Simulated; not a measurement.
# AgRu: a trial structure relaxed

Where does this trial cell of AgRu go when cell and atoms are let free?

Program: an electronic-structure code. Level of theory: DFT PBE, scalar-relativistic, plane waves, PAW. These are calculated values, not measurements.

**1. Starting point**

Symmetry: P4/mmm, No. 123, tetragonal system. Conventional cell: a = 3.434 Å, b = 3.434 Å, c = 3.218 Å, α = 90.00°, β = 90.00°, γ = 90.00°. Around Ag (site symmetry 4/mmm) lie 4 Ru at 2.43 Å. Around Ru (site symmetry 4/mmm) lie 4 Ag at 2.43 Å.

Structure file:

```
Ag Ru
1.0
     3.43422    0.00000    0.00000
     0.00000    3.43422    0.00000
     0.00000    0.00000    3.21806
Ag Ru
1 1
Direct
  0.00000 0.00000 0.00000
  0.50000 0.50000 0.00000
```

The cell is invented: random cell by space group and Wyckoff sites (P4/mmm, No. 123). The dimensions are guesses.

**2. A first look at the guess**

Input file input.yaml:

```yaml
crystal:
  lattice:
    - [3.4342179, 0.0, 0.0]
    - [0.0, 3.4342179, 0.0]
    - [0.0, 0.0, 3.21805951]
  atoms:
    - { symbol: Ag, position: [0.0, 0.0, 0.0] }
    - { symbol: Ru, position: [0.5, 0.5, 0.0] }
basis:
  ecutwfc: 420
kpoints:
  mp_grid: { grid: [6, 6, 6] }
hamiltonian:
  xc: pbe
scf:
  occupations: { method: gaussian, width: 0.1 }
  lower_state_search: "off"
output:
  forces: true
  stress: true
  eigenvalues: true
```

Command:

```sh
$ dft run input.yaml --threads 1 --pin off --max-ram 2560MiB --backend cpu --events-out ev --progress --plain --runs-dir out
```

What it wrote (excerpt; [...] marks lines left out):

```text
[...]
SCF converged after 7 iterations
Free energy (F): -13464.696310 eV
[...]
E sigma→0 (E₀):  -13464.685075 eV
Entropy (-TS):   -0.022469 eV (-11.235 meV/atom)
Fermi energy:    15.045006 eV
[...]
--- Forces (eV/Å), atoms counted from 1 ---
  atom   1  Ag    -0.00000000     0.00000000     0.00000000
  atom   2  Ru     0.00000000    -0.00000000     0.00000000
[...]
--- Stress (GPa, compression-positive) ---
       34.518754       0.000000       0.000000
        0.000000      34.518754       0.000000
        0.000000       0.000000     -19.398998
  P = ⅓ Tr σ = 16.5462 GPa (165.462 kbar)
--- Band table (eV; the first three rows and the last of 40) ---
  k-point 0: bands = ["-77.2796", "-56.8516", "-40.8836", "-40.8836", "-40.4942", "-26.9474", "-26.9474", "-26.7360", "8.1545", "8.3473", "8.3710", "9.7638", "10.6732", "10.6732", "13.5887", "15.3990", "15.4550", "15.4550", "17.3600", "22.1756", "22.1756", "23.6700"]
[...]
```

It took 6.8 s on 1 thread of INTEL XEON PLATINUM 8581C at 2.30GHz (Emerald Rapids), shared host; peak memory 0.37 GiB.

From the probe: pressure 16.5 GPa, largest force 0.00 eV/Å, gap on this mesh none (metal). A cheap, loose relaxation comes first.

**3. Coarse relaxation**

input.yaml: that of step 2 with these lines changed.

```diff
@@ -21 +21,6 @@
   eigenvalues: true
+relax:
+  adjacent_minimum: "off"
+  f_tol: 0.04
+  max_steps: 70
+  cell: { stress_tol: 0.4 }
```

Command:

```sh
$ dft run input.yaml --threads 1 --pin off --max-ram 2560MiB --backend cpu --events-out ev --progress --plain --runs-dir out
```

What it wrote:

```text
Warning: RAYON_NUM_THREADS=1 ignored (pool sized by the plan → 1); use --threads N
Engine: dft, x86_64-unknown-linux-gnu
Pseudopotentials: kind: paw
Pseudopotential: Ag, paw, valence charge 19, recommended cutoff 420 eV (normal), Ag.paw
Pseudopotential: Ru, paw, valence charge 16, recommended cutoff 420 eV (normal), Ru.paw
Functional definition: PBE
  parameter kappa = 0.804
  parameter beta = 0.06672455060314922
  exchange = pbe_x(kappa = kappa, mu = beta*pi^2/3)
  correlation = pbe_c(beta = beta)
Crystal: 2 atoms, lattice volume = 37.953 Å³
Basis set: ecut = 420 eV, 727 PW (Γ), exchange–correlation on 48×48×48 points (8 copies of the dense FFT grid, shifted against one another)
Bands: 22, of which v1, the nominal top of the filled ones, is band 18 counted from 1 (17 counted from 0)
Symmetry: 16 space group operations
Space group: P4/mmm (ITA 123), of the structure as read, at distance tolerance 3.4e-5 Å
k-points: 40 of 216
Non-local potential: Ag, projectors of the file, l = 0: 3, l = 1: 2, l = 2: 2, l = 3: 1
Non-local potential: Ru, projectors of the file, l = 0: 3, l = 1: 2, l = 2: 2, l = 3: 1
PAW form: soft (Blöchl's): semilocal exchange-correlation on the pseudo side does not see the compensation charge
PAW one-centre angular grid: Ag, 590 points (default); XC on 64 Gauss nodes
PAW one-centre angular grid: Ru, 590 points (default); XC on 64 Gauss nodes
Initial density: superposition of atomic densities (neutral atoms: chi_scale 0, normalization atom), corrected by the library's trained network
Initial wavefunctions: pseudopotential atomic-orbital guess
Functional: x = pbe(κ = 0.804, μ = 0.2195149727645171), c = pbe(β = 0.06672455060314922)
SCF iter   1: F=—  HF=-13464.700972 eV  |F-HF|=—  |Δ(HF+E_count)|=         —  Δρ=1.26e-2  dr2=3.37e-2  ethr=1.77e-3  ⟨swp⟩=4.9  Hψ=3442  notcnv=0
preconditioner: auto → Kerker (q_TF=auto, 2.692 Å⁻¹)  [metal: Δε(μ)=0.039 eV  Ē_g=7.850 eV  σ=0.100 eV  W_gap=0.22  n_scr=18 (ndim 8)  ℏωp=26.3 eV  f_vac=0.000  D(μ)=4.70/eV (n_scr^D=80)]
SCF iter   2: F=—  HF=-13464.697131 eV  |F-HF|=—  |Δ(HF+E_count)|=   3.84e-3  Δρ=5.57e-3  dr2=5.92e-3  ethr=9.63e-5  ⟨swp⟩=1.1  Hψ=1202  notcnv=0
SCF iter   3: F=—  HF=-13464.696301 eV  |F-HF|=—  |Δ(HF+E_count)|=   8.31e-4  Δρ=1.27e-3  dr2=4.16e-4  ethr=1.69e-5  ⟨swp⟩=1.7  Hψ=1167  notcnv=0
SCF iter   4: F=—  HF=-13464.696290 eV  |F-HF|=—  |Δ(HF+E_count)|=   1.04e-5  Δρ=3.07e-4  dr2=3.99e-5  ethr=1.19e-6  ⟨swp⟩=1.9  Hψ=1270  notcnv=0
SCF iter   5: F=—  HF=-13464.696310 eV  |F-HF|=—  |Δ(HF+E_count)|=   2.01e-5  Δρ=9.87e-5  dr2=5.56e-6  ethr=1.14e-7  ⟨swp⟩=2.2  Hψ=1445  notcnv=0
SCF iter   6: F=—  HF=-13464.696310 eV  |F-HF|=—  |Δ(HF+E_count)|=   5.78e-7  Δρ=4.00e-5  dr2=8.72e-7  ethr=1.59e-8  ⟨swp⟩=2.2  Hψ=1194  notcnv=0
SCF iter   7: F=-13464.696310 eV  HF=-13464.696310 eV  |F-HF|=2.16e-9  |Δ(HF+E_count)|=  5.13e-10  Δρ=8.50e-6  dr2=1.40e-8  ethr=2.86e-10  ⟨swp⟩=3.5  Hψ=3459  notcnv=0
the search or the solves at the SCF's close seem to have found levels that the self-consistency loop had missed (the run counts 1). By its estimate they hold under 1e-12 electrons; where the run keeps them, the occupations were computed again with them
SCF 1 converged in 7 iterations: F = -13464.696310 eV  dr2 = 1.40e-8
relax step   1: F+E_penalty+E_count = -13464.69630987 eV  Δ(F+E_penalty+E_count) = +0.000e0 eV  max|allowed force component| = 6.311e-30 eV/Å  Δτ_max = 0.0000 Å  P = +16.546 GPa  Ω = 37.953 Å³  (7 SCF iters, dr2 threshold 1.00e-7 eV, accepted)
Crystal: 2 atoms, lattice volume = 39.312 Å³
Basis set: ecut = 420 eV, 759 PW (Γ), exchange–correlation on 48×48×48 points (8 copies of the dense FFT grid, shifted against one another)
Initial density: handed on by an earlier stage of this run
Initial wavefunctions: those handed on with the density
iter 1 solved again at ethr=3.30e-4 eV; its pass at ethr=3.10e-3 eV (dr2=1.15e-1 eV) is discarded
SCF iter   1: F=—  HF=-13465.448052 eV  |F-HF|=—  |Δ(HF+E_count)|=         —  Δρ=1.68e-2  dr2=1.13e-1  ethr=3.30e-4  ⟨swp⟩=1.0  Hψ=5104  notcnv=0
preconditioner: auto → Kerker (q_TF=auto, 2.676 Å⁻¹)  [metal: Δε(μ)=0.014 eV  Ē_g=7.515 eV  σ=0.100 eV  W_gap=0.08  n_scr=10 (ndim 8)  ℏωp=25.8 eV  f_vac=0.000  D(μ)=6.59/eV (n_scr^D=104)]
SCF iter   2: F=—  HF=-13465.434875 eV  |F-HF|=—  |Δ(HF+E_count)|=   1.32e-2  Δρ=5.60e-3  dr2=1.81e-2  ethr=3.23e-4  ⟨swp⟩=1.1  Hψ=884  notcnv=0
SCF iter   3: F=—  HF=-13465.432420 eV  |F-HF|=—  |Δ(HF+E_count)|=   2.46e-3  Δρ=2.04e-3  dr2=2.47e-3  ethr=5.18e-5  ⟨swp⟩=1.0  Hψ=883  notcnv=0
SCF iter   4: F=—  HF=-13465.432094 eV  |F-HF|=—  |Δ(HF+E_count)|=   3.26e-4  Δρ=5.88e-4  dr2=1.55e-4  ethr=7.07e-6  ⟨swp⟩=1.3  Hψ=950  notcnv=0
SCF iter   5: F=—  HF=-13465.432036 eV  |F-HF|=—  |Δ(HF+E_count)|=   5.75e-5  Δρ=1.62e-4  dr2=8.95e-6  ethr=4.43e-7  ⟨swp⟩=2.4  Hψ=1464  notcnv=0
SCF iter   6: F=—  HF=-13465.432036 eV  |F-HF|=—  |Δ(HF+E_count)|=   4.32e-9  Δρ=6.05e-5  dr2=1.42e-6  ethr=2.56e-8  ⟨swp⟩=2.0  Hψ=1402  notcnv=0
SCF iter   7: F=-13465.432036 eV  HF=-13465.432036 eV  |F-HF|=5.04e-9  |Δ(HF+E_count)|=   2.03e-7  Δρ=1.43e-5  dr2=7.55e-8  ethr=5.71e-10  ⟨swp⟩=3.0  Hψ=3512  notcnv=0
SCF 2 converged in 7 iterations: F = -13465.432036 eV  dr2 = 7.55e-8
relax step   2: F+E_penalty+E_count = -13465.43203620 eV  Δ(F+E_penalty+E_count) = -7.357e-1 eV  max|allowed force component| = 5.916e-30 eV/Å  Δτ_max = 0.0000 Å  P = +1.930 GPa  Ω = 39.312 Å³  energy of the carried Pulay correction = -9.718e-4 eV  (7 SCF iters, dr2 threshold 2.00e-7 eV, accepted)
Crystal: 2 atoms, lattice volume = 38.470 Å³
Basis set: ecut = 420 eV, 737 PW (Γ), exchange–correlation on 48×48×48 points (8 copies of the dense FFT grid, shifted against one another)
iter 1 solved again at ethr=9.33e-5 eV; its pass at ethr=3.10e-3 eV (dr2=3.26e-2 eV) is discarded
SCF iter   1: F=—  HF=-13465.837373 eV  |F-HF|=—  |Δ(HF+E_count)|=         —  Δρ=1.18e-2  dr2=3.15e-2  ethr=9.33e-5  ⟨swp⟩=1.2  Hψ=4827  notcnv=0
preconditioner: auto → Kerker (q_TF=auto, 2.686 Å⁻¹)  [metal: Δε(μ)=0.006 eV  Ē_g=7.548 eV  σ=0.100 eV  W_gap=0.03  n_scr=10 (ndim 8)  ℏωp=26.1 eV  f_vac=0.000  D(μ)=6.56/eV (n_scr^D=112)]
SCF iter   2: F=—  HF=-13465.833520 eV  |F-HF|=—  |Δ(HF+E_count)|=   3.85e-3  Δρ=4.45e-3  dr2=6.25e-3  ethr=9.00e-5  ⟨swp⟩=1.0  Hψ=880  notcnv=0
SCF iter   3: F=—  HF=-13465.832731 eV  |F-HF|=—  |Δ(HF+E_count)|=   7.90e-4  Δρ=1.25e-3  dr2=7.20e-4  ethr=1.79e-5  ⟨swp⟩=1.2  Hψ=892  notcnv=0
SCF iter   4: F=—  HF=-13465.832672 eV  |F-HF|=—  |Δ(HF+E_count)|=   5.82e-5  Δρ=3.63e-4  dr2=5.57e-5  ethr=2.06e-6  ⟨swp⟩=2.0  Hψ=1197  notcnv=0
SCF iter   5: F=—  HF=-13465.832580 eV  |F-HF|=—  |Δ(HF+E_count)|=   9.23e-5  Δρ=1.09e-4  dr2=4.49e-6  ethr=1.59e-7  ⟨swp⟩=2.5  Hψ=1375  notcnv=0
SCF iter   6: F=—  HF=-13465.832580 eV  |F-HF|=—  |Δ(HF+E_count)|=   2.67e-8  Δρ=3.54e-5  dr2=4.54e-7  ethr=1.28e-8  ⟨swp⟩=2.6  Hψ=1443  notcnv=0
SCF iter   7: F=-13465.832580 eV  HF=-13465.832580 eV  |F-HF|=5.24e-10  |Δ(HF+E_count)|=   2.51e-8  Δρ=1.01e-5  dr2=3.17e-8  ethr=5.71e-10  ⟨swp⟩=4.7  Hψ=3252  notcnv=0
SCF 3 converged in 7 iterations: F = -13465.832580 eV  dr2 = 3.17e-8
relax step   3: F+E_penalty+E_count = -13465.83258008 eV  Δ(F+E_penalty+E_count) = -4.005e-1 eV  max|allowed force component| = 8.993e-29 eV/Å  Δτ_max = 0.0000 Å  P = -1.014 GPa  Ω = 38.470 Å³  energy of the carried Pulay correction = -9.059e-4 eV  (7 SCF iters, dr2 threshold 2.00e-7 eV, accepted)
[... from here on, the SCF cycles and remarks between the steps are left out ...]
relax step   4: F+E_penalty+E_count = -13466.19576044 eV  Δ(F+E_penalty+E_count) = -3.632e-1 eV  max|allowed force component| = 1.341e-29 eV/Å  Δτ_max = 0.0000 Å  P = -1.493 GPa  Ω = 37.239 Å³  energy of the carried Pulay correction = -6.376e-4 eV  (6 SCF iters, dr2 threshold 2.00e-7 eV, accepted)
relax step   5: F+E_penalty+E_count = -13466.45601432 eV  Δ(F+E_penalty+E_count) = -2.603e-1 eV  max|allowed force component| = 8.204e-29 eV/Å  Δτ_max = 0.0000 Å  P = +0.630 GPa  Ω = 35.905 Å³  energy of the carried Pulay correction = -2.925e-4 eV  (6 SCF iters, dr2 threshold 2.00e-7 eV, accepted)
relax step   6: F+E_penalty+E_count = -13466.50597854 eV  Δ(F+E_penalty+E_count) = -4.996e-2 eV  max|allowed force component| = 1.499e-29 eV/Å  Δτ_max = 0.0000 Å  P = -3.785 GPa  Ω = 37.464 Å³  energy of the carried Pulay correction = -1.349e-3 eV  (7 SCF iters, dr2 threshold 2.00e-7 eV, accepted)
relax step   7: F+E_penalty+E_count = -13466.53859090 eV  Δ(F+E_penalty+E_count) = -3.261e-2 eV  max|allowed force component| = 5.916e-30 eV/Å  Δτ_max = 0.0000 Å  P = +0.369 GPa  Ω = 36.040 Å³  energy of the carried Pulay correction = -5.814e-4 eV  (6 SCF iters, dr2 threshold 2.00e-7 eV, accepted)
relax step   8: F+E_penalty+E_count = -13466.53875437 eV  Δ(F+E_penalty+E_count) = -1.635e-4 eV  max|allowed force component| = 6.311e-30 eV/Å  Δτ_max = 0.0000 Å  P = -0.051 GPa  Ω = 36.165 Å³  energy of the carried Pulay correction = -6.481e-4 eV  (6 SCF iters, dr2 threshold 2.00e-7 eV, accepted)
relax step   9: F+E_penalty+E_count = -13466.54317098 eV  Δ(F+E_penalty+E_count) = -4.417e-3 eV  max|allowed force component| = 3.155e-30 eV/Å  Δτ_max = 0.0000 Å  P = +0.346 GPa  Ω = 36.165 Å³  stress off target by 5.51e-1 GPa  SCF on the basis re-selected at this cell (its energy is not comparable with the rows above)  (6 SCF iters)
relax step  10: F+E_penalty+E_count = -13466.54338424 eV  Δ(F+E_penalty+E_count) = -2.133e-4 eV  max|allowed force component| = 1.010e-28 eV/Å  Δτ_max = 0.0000 Å  P = +0.038 GPa  Ω = 36.271 Å³  energy of the carried Pulay correction = -3.189e-5 eV  (6 SCF iters, dr2 threshold 2.00e-7 eV, accepted)
iter 1 solved again at ethr=4.69e-8 eV; its pass at ethr=3.10e-3 eV (dr2=1.64e-5 eV) is discarded
SCF iter   1: F=—  HF=-13466.543420 eV  |F-HF|=—  |Δ(HF+E_count)|=         —  Δρ=9.59e-6  dr2=4.20e-9  ethr=4.69e-8  ⟨swp⟩=3.0  Hψ=6034  notcnv=0
preconditioner: auto → Kerker (q_TF=auto, 2.712 Å⁻¹)  [metal: Δε(μ)=0.014 eV  Ē_g=7.895 eV  σ=0.100 eV  W_gap=0.08  n_scr=10 (ndim 8)  ℏωp=26.9 eV  f_vac=0.000  D(μ)=5.46/eV (n_scr^D=80)]
SCF iter   2: F=—  HF=-13466.543418 eV  |F-HF|=—  |Δ(HF+E_count)|=   2.43e-6  Δρ=4.82e-6  dr2=1.10e-9  ethr=1.20e-11  ⟨swp⟩=2.7  Hψ=1666  notcnv=0
iter 3 did not close the SCF: its close was put off for the readings that it lacked (scf_convergence_deferred on its scf_iter line)
SCF iter   3: F=-13466.543418 eV  HF=-13466.543418 eV  |F-HF|=2.18e-10  |Δ(HF+E_count)|=   1.34e-8  Δρ=1.04e-6  dr2=1.15e-10  ethr=3.15e-12  ⟨swp⟩=2.9  Hψ=1696  notcnv=0
iter 4 did not close the SCF: its close was put off for the readings that it lacked (scf_convergence_deferred on its scf_iter line)
SCF iter   4: F=-13466.543418 eV  HF=-13466.543418 eV  |F-HF|=9.09e-12  |Δ(HF+E_count)|=  2.46e-10  Δρ=2.38e-7  dr2=1.11e-11  ethr=1.00e-12  ⟨swp⟩=1.0  Hψ=880  notcnv=0
iter 5 did not close the SCF: its close was put off for the readings that it lacked (scf_convergence_deferred on its scf_iter line)
SCF iter   5: F=-13466.543418 eV  HF=-13466.543418 eV  |F-HF|=0.00e0  |Δ(HF+E_count)|=  9.09e-12  Δρ=9.48e-8  dr2=2.53e-12  ethr=1.00e-12  ⟨swp⟩=1.0  Hψ=880  notcnv=0
iter 6 did not close the SCF: its close was put off for the readings that it lacked (scf_convergence_deferred on its scf_iter line)
SCF iter   6: F=-13466.543418 eV  HF=-13466.543418 eV  |F-HF|=1.82e-12  |Δ(HF+E_count)|=    0.00e0  Δρ=2.34e-8  dr2=1.54e-13  ethr=1.00e-12  ⟨swp⟩=1.0  Hψ=880  notcnv=0
SCF iter   7: F=-13466.543418 eV  HF=-13466.543418 eV  |F-HF|=3.64e-12  |Δ(HF+E_count)|=    0.00e0  Δρ=1.05e-8  dr2=1.26e-14  ethr=1.00e-12  ⟨swp⟩=1.0  Hψ=1920  notcnv=0
SCF 11 converged in 7 iterations: F = -13466.543418 eV  dr2 = 1.26e-14
relax step  11: F+E_penalty+E_count = -13466.54341787 eV  Δ(F+E_penalty+E_count) = -3.363e-5 eV  max|allowed force component| = 7.731e-29 eV/Å  Δτ_max = 0.0000 Å  P = +0.036 GPa  Ω = 36.271 Å³  stress off target by 6.34e-2 GPa  SCF on the basis re-selected at this cell (its energy is not comparable with the rows above)  (7 SCF iters)
basis re-selected at this cell: Δ(F+E_penalty+E_count) = -3.363e-5 eV, ΔP = -0.001 GPa vs the last step (what re-selecting the basis moved, of the pressure what is left beyond the Pulay correction that the steps carried, after the strain that the cell walked since its last selection, with what the two solves' SCF thresholds leave and, on support functions, any second-order correction that the steps lacked; it is no measure of the basis error at this ecutwfc). This SCF's stress stands 6.34e-2 GPa from its target on what of the cell is left free (relax.cell.stress_tol is 4.00e-1 GPa) and its largest allowed force component is 7.73e-29 eV/Å (relax.f_tol is 4.00e-2 eV/Å): within both
SCF converged after 7 iterations
Free energy (F): -13466.543418 eV
Harris-Foulkes:  -13466.543418 eV  (|F-HF|=3.64e-12)
Internal energy: -13466.516113 eV  (E = F + TS)
E sigma→0 (E₀):  -13466.529765 eV
Entropy (-TS):   -0.027305 eV (-13.652 meV/atom)
Fermi energy:    15.973616 eV
--- Per-component energies (eV) ---
  E_band       = -416.190385
  E_kinetic    = 1041.813797
  E_local      = -4079.582987  (includes V_loc(G=0)·N_el)
  E_nonlocal   = 425.999135
  E_hartree    = 1650.717452
  E_xc         = -373.452149
  E_vxc        = -471.419598  (∫ρ·V_xc dr)
  E_paw        = -7363.559814  (= ΣΔE_a)
  E_vpaw       = -634.435762  (= ΣTr[D̂ρ^β])
  E_aug_tail   = 0.000128  (compensation charges beyond the density's cutoff)
  E_ewald      = -4768.451674
  E_smearing   = -0.027305  (= −TS)
  E_closure    = 0.000000  (closes the sum)
  Σ components = -13466.543418   (vs F -13466.543418, Δ=0.00e0)
--- Forces (eV/Å), atoms counted from 1 ---
  atom   1  Ag    -0.00000000    -0.00000000     0.00000000
  atom   2  Ru     0.00000000     0.00000000     0.00000000
  max |Σ_I F_I| component: 1.48e-28 eV/Å
--- Stress (GPa, compression-positive) ---
        0.063430       0.000000       0.000000
        0.000000       0.063430       0.000000
        0.000000       0.000000      -0.017580
  P = ⅓ Tr σ = 0.0364 GPa (0.364 kbar)
--- Band table (eV; the first three rows and the last of 40) ---
  k-point 0: bands = ["-75.9391", "-56.2272", "-39.3834", "-39.3834", "-39.2341", "-26.0636", "-26.0636", "-25.9656", "9.2159", "9.7751", "10.4263", "10.5585", "11.8067", "13.0000", "13.0000", "15.4683", "16.7268", "17.1919", "17.1919", "20.1630", "20.1630", "25.8115"]
  k-point 1: bands = ["-75.9278", "-56.1907", "-39.3727", "-39.3727", "-39.3453", "-26.2542", "-26.0324", "-26.0324", "10.1498", "10.3701", "10.6436", "10.7021", "12.2285", "12.2285", "13.0772", "15.5989", "15.9263", "15.9263", "16.8125", "21.8664", "21.8664", "25.9501"]
  k-point 2: bands = ["-75.9051", "-56.1170", "-39.5643", "-39.3512", "-39.3512", "-26.8093", "-25.9693", "-25.9693", "10.9964", "10.9964", "11.0011", "11.0797", "11.1049", "13.2138", "14.3507", "14.3507", "15.9108", "16.0563", "17.0002", "24.2478", "24.6864", "24.6864"]
  k-point 39: bands = ["-75.8936", "-56.0792", "-39.6717", "-39.3426", "-39.3426", "-27.0749", "-25.9451", "-25.9451", "9.9465", "9.9465", "11.3139", "12.2837", "12.3689", "13.7477", "13.7477", "16.2099", "16.2771", "18.2118", "20.2290", "21.3635", "21.3635", "21.8204"]
--- Relaxed structure (9 steps of the walk, 9 accepted, 2 SCFs on fresh bases) ---
  F+E_penalty+E_count = -13466.54341787 eV   max|allowed force component| = 7.731e-29 eV/Å   (the final SCF, on the basis selected at the relaxed cell)
  cell:  # Å, volume = 36.2706 Å³
    - [3.8194156171980906, 2.5093539811714203e-33, 0.0]
    - [2.5093539811714203e-33, 3.8194156171980906, 0.0]
    - [0.0, 0.0, 2.48634123570315]
  atoms:
    - { symbol: Ag, position: [1.2794841208918282e-34, 7.448204458398802e-36, 0.0] }
    - { symbol: Ru, position: [0.49999999999999994, 0.49999999999999994, 0.0] }
```

It took 11 s on 1 thread of INTEL XEON PLATINUM 8581C at 2.30GHz (Emerald Rapids), shared host; peak memory 0.39 GiB.

Step by step:

| step | energy from step 1 (eV/cell) | largest force component (eV/Å) | pressure (GPa) | volume (Å³) |
| --- | --- | --- | --- | --- |
| 1 | 0.0000 | 0.0000 | 16.55 | 37.95 |
| 2 | -0.7357 | 0.0000 | 1.93 | 39.31 |
| 3 | -1.1363 | 0.0000 | -1.01 | 38.47 |
| 4 | -1.4995 | 0.0000 | -1.49 | 37.24 |
| 5 | -1.7597 | 0.0000 | 0.63 | 35.91 |
| 6 | -1.8097 | 0.0000 | -3.79 | 37.46 |
| 7 | -1.8423 | 0.0000 | 0.37 | 36.04 |
| 8 | -1.8424 | 0.0000 | -0.05 | 36.16 |
| 9 | -1.8469 | 0.0000 | 0.35 | 36.16 |
| 10 | -1.8471 | 0.0000 | 0.04 | 36.27 |
| 11 | -1.8471 | 0.0000 | 0.04 | 36.27 |

Step 1 is the start. Steps 9, 11 each repeat the geometry before them on a plane-wave basis chosen anew, so the energy can jump there without any move.

|  | before | after | change |
| --- | --- | --- | --- |
| a (Å) | 3.434 | 3.819 | +11.2 % |
| b (Å) | 3.434 | 3.819 | +11.2 % |
| c (Å) | 3.218 | 2.486 | -22.7 % |
| volume (Å³/atom) | 18.98 | 18.14 | -4.4 % |
| shortest distance (Å) | 2.428 | 2.486 | +2.4 % |
| space group (0.01 Å) | P4/mmm | P4/mmm | same |

The run keeps the 16 symmetry operations of the start, so it could not have lowered the symmetry.

**4. Spin check on a coarse mesh**

Input file input.yaml:

```yaml
crystal:
  lattice:
    - [3.8194156172, 0.0, 0.0]
    - [0.0, 3.8194156172, 0.0]
    - [0.0, 0.0, 2.4863412357]
  atoms:
    - { symbol: Ag, position: [0.0, 0.0, 0.0] }
    - { symbol: Ru, position: [0.5, 0.5, 0.0], spin: 1.0 }
basis:
  ecutwfc: 420
kpoints:
  mp_grid: { grid: [4, 4, 8] }
hamiltonian:
  xc: pbe
scf:
  occupations: { method: gaussian, width: 0.1 }
  lower_state_search: "off"
output:
  forces: true
  stress: true
  eigenvalues: true
  populations: true
magnetization:
  spin_polarized: true
```

Command:

```sh
$ dft run input.yaml --threads 1 --pin off --max-ram 2560MiB --backend cpu --events-out ev --progress --plain --runs-dir out
```

What it wrote (excerpt; [...] marks lines left out):

```text
[...]
SCF converged after 21 iterations
Magnetization: -0.0000 μB (17.5000 up, 17.5000 down)
Absolute magnetization: 0.0000 μB (∫|ρ↑−ρ↓|, with the PAW one-centre terms)
Spin contamination: 0.0000 ħ² per cell (⟨S²⟩ above its minimum at these occupations)
Per-site moments (μB) at R_I (Å): [(-6.44268701515084e-7, 1.02561575972625), (-7.016056402676507e-6, 1.02561575972625)]
Free energy (F): -13466.727220 eV
[...]
E sigma→0 (E₀):  -13466.720772 eV
Entropy (-TS):   -0.012895 eV (-6.447 meV/atom)
Fermi energy:    15.977674 eV
[...]
--- Forces (eV/Å), atoms counted from 1 ---
  atom   1  Ag     0.00000000     0.00000000     0.00000000
  atom   2  Ru    -0.00000000    -0.00000000    -0.00000000
[...]
--- Stress (GPa, compression-positive) ---
        0.799479      -0.000000      -0.000000
       -0.000000       0.799479      -0.000000
       -0.000000      -0.000000      -2.542811
  P = ⅓ Tr σ = -0.3146 GPa (-3.146 kbar)
--- Band table (eV; the first three rows and the last of 60) ---
  k-point 0 ↑: bands = ["-75.8437", "-56.4166", "-39.2963", "-39.2963", "-39.1310", "-26.2145", "-26.2145", "-26.1924", "9.2531", "9.8232", "10.4580", "10.5909", "11.7095", "13.0799", "13.0799", "15.4219", "16.6673", "17.0319", "17.0319", "20.1612", "20.1612", "25.7984"]
[...]
--- Löwdin populations: 2 sites ---
  site symbol       q [e]    m [muB]
     0     Ag     18.6421    -0.0000
     1     Ru     16.1550    -0.0000
  spilling = 0.005795 (of n_electrons = 35.000000)
```

Run time: 3.4 s. Hardware: 1 thread of INTEL XEON PLATINUM 8581C at 2.30GHz (Emerald Rapids), shared host; peak memory 0.37 GiB.

By site:

```tsv
atom	Löwdin electrons
Ag1	18.64
Ru2	16.15
```

The Löwdin counts miss 0.20 of the 35 electrons, which the atomic orbitals do not span, so they are no charges.

The same cell is solved with trial moments on Ru. The largest site moment that stays is 0.00 μB and the cell's total 0.00 μB. The workflow keeps spin only above 0.25 μB on a site, so the next run goes without spin.

(Continued in part 2 of 2.)
